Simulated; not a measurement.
# Sc3Zn4: what a guessed cell relaxes into

Where does this trial cell of Sc3Zn4 go when cell and atoms are let free?

Method: DFT PBE, scalar-relativistic, plane waves, PAW.

**1. The structure to begin with**

The structure is cubic, space group Pm-3m (No. 221). The conventional cell has a = 4.519 Å, b = 4.519 Å, c = 4.519 Å, α = 90.00°, β = 90.00°, γ = 90.00°. Around Sc (site symmetry 4/mmm) lie 6 Zn at 2.26 Å. Zn (site symmetry m-3m) has 6 Sc at 2.26 Å as nearest neighbours. Around Zn (site symmetry 4/mmm) lie 4 Sc at 2.26 Å.

Coordinates:

```
CELL_PARAMETERS angstrom
4.51897 0.00000 0.00000
0.00000 4.51897 0.00000
0.00000 0.00000 4.51897
ATOMIC_POSITIONS crystal
Sc 0.50000 0.50000 0.00000
Sc 0.00000 0.50000 0.50000
Sc 0.50000 0.00000 0.50000
Zn 0.50000 0.50000 0.50000
Zn 0.50000 0.00000 0.00000
Zn 0.00000 0.50000 0.00000
Zn 0.00000 0.00000 0.50000
```

A structure generator made this guess: species swapped into a database cell of W3N4 (Pm-3m, No. 221), with Sc on the W sites and Zn on the N sites. The dimensions are guesses.

**2. Probe: one point on a coarse mesh**

File input.yaml:

```yaml
crystal:
  lattice:
    - [4.51896919, 0.0, 0.0]
    - [0.0, 4.51896919, 0.0]
    - [0.0, 0.0, 4.51896919]
  atoms:
    - { symbol: Sc, position: [0.5, 0.5, 0.0] }
    - { symbol: Sc, position: [0.0, 0.5, 0.5] }
    - { symbol: Sc, position: [0.5, 0.0, 0.5] }
    - { symbol: Zn, position: [0.5, 0.5, 0.5] }
    - { symbol: Zn, position: [0.5, 0.0, 0.0] }
    - { symbol: Zn, position: [0.0, 0.5, 0.0] }
    - { symbol: Zn, position: [0.0, 0.0, 0.5] }
basis:
  ecutwfc: 420
kpoints:
  mp_grid: { grid: [4, 4, 4] }
hamiltonian:
  xc: pbe
scf:
  occupations: { method: gaussian, width: 0.1 }
  lower_state_search: "off"
output:
  forces: true
  stress: true
  eigenvalues: true
```

On the command line:

```sh
$ dft run input.yaml --threads 1 --pin off --max-ram 2048MiB --backend cpu --events-out ev --progress --plain --runs-dir out
```

Log, cut to the lines that bear on the results:

```text
[...]
SCF converged after 10 iterations
Free energy (F): -19668.370165 eV
[...]
E sigma→0 (E₀):  -19668.344523 eV
Entropy (-TS):   -0.051283 eV (-7.326 meV/atom)
Fermi energy:    15.234283 eV
[...]
--- Forces (eV/Å), atoms counted from 1 ---
  atom   1  Sc     0.00000000     0.00000000    -0.00000000
  atom   2  Sc     0.00000000     0.00000000     0.00000000
  atom   3  Sc     0.00000000    -0.00000000     0.00000000
  atom   4  Zn     0.00000000     0.00000000    -0.00000000
  atom   5  Zn    -0.00000000    -0.00000000    -0.00000000
  atom   6  Zn     0.00000000    -0.00000000     0.00000000
  atom   7  Zn     0.00000000     0.00000000     0.00000000
[...]
--- Stress (GPa, compression-positive) ---
       91.030160       0.000000       0.000000
        0.000000      91.030160       0.000000
        0.000000      -0.000000      91.030160
  P = ⅓ Tr σ = 91.0302 GPa (910.302 kbar)
--- Band table (eV; the first three rows and the last of 10) ---
[...]
```

Run time: 5 s. Hardware: 1 thread of Arm Neoverse V1, shared host; peak memory 0.36 GiB.

From the probe: pressure 91.0 GPa, largest force 0.00 eV/Å, gap on this mesh none (metal). A guess like this is first relaxed loosely on the coarse mesh.

[end of part 1 of 3]
